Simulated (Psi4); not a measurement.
**SiSbH5 (SbH2(SiH3)) at CASSCF(6,6)/def2-SVP (density fitting, core potential, density fitting for correlation, nat orbs yes, sweep point 4)**

What is the energy change on altering one bond length of SiSbH5 (SbH2(SiH3)) at CASSCF(6,6)/def2-SVP (density fitting, core potential, density fitting for correlation, nat orbs yes, sweep point 4)? The job is set up through a Python script.

The results are computed with Psi4 1.11.

### Step 1. The system as given

The species is SiSbH5 (7 atoms), meant as a singlet with charge 0. SMILES: `[H][Sb]([H])[SiH3]`. The shape comes from GFN2-xTB, which is rough for such elements, and wasn't checked as a minimum.

Bond lengths: Sb1–Si4 2.534 Å, Sb1–H2 1.692 Å, Sb1–H3 1.692 Å, Si4–H5 1.461 Å, Si4–H6 1.463 Å, Si4–H7 1.462 Å. Angles: Sb1–Si4–H5 116.5°, Sb1–Si4–H6 108.6°, Sb1–Si4–H7 109.3°, H2–Sb1–Si4 90.4°, H3–Sb1–Si4 90.9°, H5–Si4–H6 107.3°, H5–Si4–H7 107.4°, H6–Si4–H7 107.3°, H2–Sb1–H3 88.4°.

### Step 2. The energy at CASSCF(6,6)/def2-SVP (density fitting, core potential, density fitting for correlation, nat orbs yes, sweep point 4)

run.py reads:

```python
import psi4

psi4.set_memory('1600 MB')
psi4.set_num_threads(1)
psi4.core.set_output_file('output.dat', False)

m = psi4.geometry("""
Sb     1.12977276     2.07563738     2.18393758
H      3.72527380     1.97997944     0.31830547
H     -0.11410166     4.24543981     0.19212846
Si    -0.85360819    -1.48237676    -0.33312092
H     -0.93552782    -1.15630452    -3.07328049
H     -3.45615790    -1.82900922     0.53105084
H      0.50434901    -3.83334724     0.18097907
units au
symmetry c1
""")

psi4.set_options({
    'basis': 'def2-SVP',
    'puream': True,
    'scf_type': 'df',
    'restricted_docc': [18],
    'active': [6],
    'mcscf_type': 'df',
    'mcscf_maxiter': 80,
    'mcscf_r_convergence': 0.0001,
    'mcscf_e_convergence': 1e-06,
    'nat_orbs': True,
})

e, wfn = psi4.energy("casscf", return_wfn=True)
print(f'total energy {e:.8f} hartree = {e * 27.211386:.5f} eV')
for k, v in sorted(psi4.core.scalar_variables().items()):
    print(f'{k:45s} {v:18.10f}')
```

Started as:

```console
$ python run.py
```

output.dat:

```text
[...]
    !!!  WARNING: ECP capability is in beta. Please check occupations closely.  !!!
[...]
  Running in c1 symmetry.
[...]
  Nuclear repulsion =  114.304991696554737
[...]
  Multiplicity = 1
[...]
  Nalpha       = 21
  Nbeta        = 21
[...]
    Number of basis functions: 69
[...]
   @DF-RHF iter   1:  -530.93665568503104   -2.33738e+00   3.34642e-03 DIIS/ADIIS
[...]
   @DF-RHF iter  11:  -530.98487759266538   -1.36424e-12   1.82703e-09 DIIS
[...]
    Orbital Energies [Eh]
    ---------------------
    Doubly Occupied:
       1A    -68.755243     2A     -6.518396     3A     -6.130341
       4A     -4.588936     5A     -4.588047     6A     -4.583569
       7A     -4.240282     8A     -4.240013     9A     -4.239884
      10A     -1.620511    11A     -1.619279    12A     -1.615074
      13A     -1.613682    14A     -1.610627    15A     -0.778943
      16A     -0.688482    17A     -0.498347    18A     -0.494625
      19A     -0.455029    20A     -0.410844    21A     -0.347729
[...]
   @DF-MCSCF Final Energy: -531.028245058276525
[...]
    Warning: Norm of correction (root 0) is < 1.0E-13
   @CI  1:     0   -531.028245058276   0.0000E+00   5.6613E-13 c
   ==> Energetics <==
    SCF energy =         -530.984877592665384
    Total MCSCF energy = -531.028245058276525
[...]
 Multipole Moments:
 ------------------------------------------------------------------------------------
     Multipole            Electronic (a.u.)      Nuclear  (a.u.)        Total (a.u.)
 ------------------------------------------------------------------------------------
 L = 1.  Multiply by 2.5417464519 to convert [e a0] to [Debye]
 Dipole X            :         16.9490869          -16.9217362            0.0273508
 Dipole Y            :         30.6576036          -30.6044004            0.0532032
 Dipole Z            :         25.2554990          -25.2820439           -0.0265449
 Magnitude           :                                                    0.0654468
[...]
```

The script printed:

```text
total energy -531.02824506 hartree = -14450.01455 eV
CI CORRELATION ENERGY                              -0.0433674656
CI ROOT 0 CORRELATION ENERGY                       -0.0433674656
CI ROOT 0 TOTAL ENERGY                           -531.0282450583
CI TOTAL ENERGY                                  -531.0282450583
CURRENT CORRELATION ENERGY                         -0.0433674656
CURRENT ENERGY                                   -531.0282450583
CURRENT REFERENCE ENERGY                         -530.9848775927
DD SOLVATION ENERGY                                 0.0000000000
DETCI AVG DVEC NORM                                 0.0000000000
FCI CORRELATION ENERGY                             -0.0433674656
FCI TOTAL ENERGY                                 -531.0282450583
HF KINETIC ENERGY                                 384.0693004029
HF POTENTIAL ENERGY                              -915.0541779955
HF TOTAL ENERGY                                  -530.9848775927
HF VIRIAL RATIO                                     2.3825236150
MCSCF TOTAL ENERGY                               -531.0282450583
NUCLEAR REPULSION ENERGY                          114.3049916966
ONE-ELECTRON ENERGY                             -1051.3039765159
PCM POLARIZATION ENERGY                             0.0000000000
PE ENERGY                                           0.0000000000
SCF ITERATION ENERGY                             -530.9848775927
SCF ITERATIONS                                     11.0000000000
SCF TOTAL ENERGY                                 -530.9848775927
TWO-ELECTRON ENERGY                               406.0141072267
```

It took 3.9 s on 1 thread of Intel Xeon at 2.60GHz (Ice Lake), shared host; peak memory 0.24 GiB.

### Step 3. The distorted shape at the same level

run.py reads:

```python
import psi4

psi4.set_memory('1600 MB')
psi4.set_num_threads(1)
psi4.set_output_file('run.log', False)

mol = psi4.geometry("""
0 1
Sb     1.52644895     2.78724021     2.68734929
H      4.12194999     2.69158227     0.82171717
H      0.28257453     4.95704264     0.69554016
Si    -0.85360819    -1.48237676    -0.33312092
H     -0.93552782    -1.15630452    -3.07328049
H     -3.45615790    -1.82900922     0.53105084
H      0.50434901    -3.83334724     0.18097907
units bohr
symmetry c1
""")

psi4.set_options({
    'basis': 'def2-SVP',
    'puream': True,
    'scf_type': 'df',
    'restricted_docc': [18],
    'active': [6],
    'mcscf_type': 'df',
    'mcscf_maxiter': 80,
    'mcscf_r_convergence': 0.0001,
    'mcscf_e_convergence': 1e-06,
    'nat_orbs': True,
})

e_tot, wfn = psi4.energy("casscf", return_wfn=True)
print(f'total energy {e_tot:.8f} hartree = {e_tot * 27.211386:.5f} eV')
for k, v in sorted(psi4.core.scalar_variables().items()):
    print(f'{k:45s} {v:18.10f}')
```

Started as:

```console
$ python run.py
```

run.log:

```text
[...]
    !!!  WARNING: ECP capability is in beta. Please check occupations closely.  !!!
[...]
  Running in c1 symmetry.
[...]
  Nuclear repulsion =  101.073171382454348
[...]
  Multiplicity = 1
[...]
  Nalpha       = 21
  Nbeta        = 21
[...]
    Number of basis functions: 69
[...]
   @DF-RHF iter   1:  -530.92244554094816   -2.57227e+00   2.99224e-03 DIIS/ADIIS
[...]
   @DF-RHF iter  11:  -530.96477175839516   -2.38742e-12   3.28555e-09 DIIS
[...]
    Orbital Energies [Eh]
    ---------------------
    Doubly Occupied:
       1A    -68.771054     2A     -6.525370     3A     -6.141549
       4A     -4.595187     5A     -4.595116     6A     -4.590294
       7A     -4.251387     8A     -4.251345     9A     -4.251205
      10A     -1.625970    11A     -1.625101    12A     -1.621597
      13A     -1.619582    14A     -1.616985    15A     -0.744966
      16A     -0.701908    17A     -0.491619    18A     -0.490888
      19A     -0.458442    20A     -0.392381    21A     -0.325485
[...]
   @DF-MCSCF Final Energy: -531.015879767520005
[...]
    Warning: Norm of correction (root 0) is < 1.0E-13
   @CI  1:     0   -531.015879767519   -8.8818E-16   1.1254E-12 c
   ==> Energetics <==
    SCF energy =         -530.964771758395273
    Total MCSCF energy = -531.015879767520005
[...]
 Multipole Moments:
 ------------------------------------------------------------------------------------
     Multipole            Electronic (a.u.)      Nuclear  (a.u.)        Total (a.u.)
 ------------------------------------------------------------------------------------
 L = 1.  Multiply by 2.5417464519 to convert [e a0] to [Debye]
 Dipole X            :         20.3721034          -20.3097250            0.0623784
 Dipole Y            :         36.7930676          -36.6821597            0.1109078
 Dipole Z            :         29.6034833          -29.5816547            0.0218286
 Magnitude           :                                                    0.1291050
[...]
```

Standard output:

```text
total energy -531.01587977 hartree = -14449.67808 eV
CI CORRELATION ENERGY                              -0.0511080091
CI ROOT 0 CORRELATION ENERGY                       -0.0511080091
CI ROOT 0 TOTAL ENERGY                           -531.0158797675
CI TOTAL ENERGY                                  -531.0158797675
CURRENT CORRELATION ENERGY                         -0.0511080091
CURRENT ENERGY                                   -531.0158797675
CURRENT REFERENCE ENERGY                         -530.9647717584
DD SOLVATION ENERGY                                 0.0000000000
DETCI AVG DVEC NORM                                 0.0000000000
FCI CORRELATION ENERGY                             -0.0511080091
FCI TOTAL ENERGY                                 -531.0158797675
HF KINETIC ENERGY                                 383.8009821448
HF POTENTIAL ENERGY                              -914.7657539032
HF TOTAL ENERGY                                  -530.9647717584
HF VIRIAL RATIO                                     2.3834377619
MCSCF TOTAL ENERGY                               -531.0158797675
NUCLEAR REPULSION ENERGY                          101.0731713825
ONE-ELECTRON ENERGY                             -1024.7010250522
PCM POLARIZATION ENERGY                             0.0000000000
PE ENERGY                                           0.0000000000
SCF ITERATION ENERGY                             -530.9647717584
SCF ITERATIONS                                     11.0000000000
SCF TOTAL ENERGY                                 -530.9647717584
TWO-ELECTRON ENERGY                               392.6630819113
```

Run time: 3.6 s. Hardware: 1 thread of Intel Xeon at 2.60GHz (Ice Lake), shared host; peak memory 0.24 GiB.

### Step 4. What came out

Level: CASSCF(6,6)/def2-SVP (density fitting, core potential, density fitting for correlation, nat orbs yes, sweep point 4).

```
                                                           quantity          value
                                          first shape: total energy  -531.02825 Eh
                    first shape: dipole moment (correlated density)         0.17 D
                                      distorted shape: total energy  -531.01588 Eh
                distorted shape: dipole moment (correlated density)         0.33 D
energy change with the Sb1–Si4 bond stretched from 2.534 to 3.041 Å       0.336 eV
```

In words: With the Sb1–Si4 bond stretched from 2.534 to 3.041 Å the energy rises by 0.34 eV (7.8 kcal/mol). The first shape isn't relaxed at this level, so the change isn't measured from a minimum.
